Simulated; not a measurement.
# Sc3Fe: the cost of one run

Program: an electronic-structure code. Level of theory: reference: DFT r2SCAN, plane waves, PAW, scalar-relativistic, no spin polarisation. These are calculated values, not measurements.

## (1) The structure to begin with

It takes space group Pm-3m (No. 221, cubic). Conventional cell: a = 4.205 Å, b = 4.205 Å, c = 4.205 Å, α = 90.00°, β = 90.00°, γ = 90.00°. Around Fe (site symmetry m-3m) lie 12 Sc at 2.97 Å. Around Sc (site symmetry 4/mmm) lie 4 Fe at 2.97 Å and 8 Sc at 2.97 Å.

Structure file:

```cif
data_structure
_symmetry_space_group_name_H-M 'P 1'
_symmetry_Int_Tables_number 1
_cell_length_a 4.2052
_cell_length_b 4.2052
_cell_length_c 4.2052
_cell_angle_alpha 90.000
_cell_angle_beta 90.000
_cell_angle_gamma 90.000
_cell_volume 74.36
loop_
_atom_site_label
_atom_site_type_symbol
_atom_site_fract_x
_atom_site_fract_y
_atom_site_fract_z
_atom_site_occupancy
Fe1 Fe 0.00000 0.00000 0.00000 1
Sc1 Sc 0.00000 0.50000 0.50000 1
Sc2 Sc 0.50000 0.00000 0.50000 1
Sc3 Sc 0.50000 0.50000 0.00000 1
```

## (2) Baseline

The input, input.yaml:

```yaml
crystal:
  lattice:
    - [4.205199, 0.0, 0.0]
    - [0.0, 4.205199, 0.0]
    - [0.0, 0.0, 4.205199]
  atoms:
    - { symbol: Fe, position: [0.0, 0.0, 0.0] }
    - { symbol: Sc, position: [0.0, 0.5, 0.5] }
    - { symbol: Sc, position: [0.5, 0.0, 0.5] }
    - { symbol: Sc, position: [0.5, 0.5, 0.0] }
  symmetry: { tolerance: 0.0003 }
kpoints:
  mp_grid: { grid: [4, 4, 4], shift: [0, 0, 0] }
magnetization:
  spin_polarized: false
scf:
  occupations: { method: fermi_dirac }
hamiltonian:
  pseudopotentials: { kind: paw }
  xc: r2scan
basis:
  ecutwfc: 500
output:
  forces: true
  stress: true
  eigenvalues: true
```

Started as:

```bash
> dft run input.yaml --threads 1 --pin off --max-ram 2560MiB --backend cpu --events-out ev --progress --plain --runs-dir out
```

What time and memory should one allow on 1 thread of Intel Xeon 6975P-C (Granite Rapids), shared host?

About 2.6 s, with a peak of 0.54 GiB.
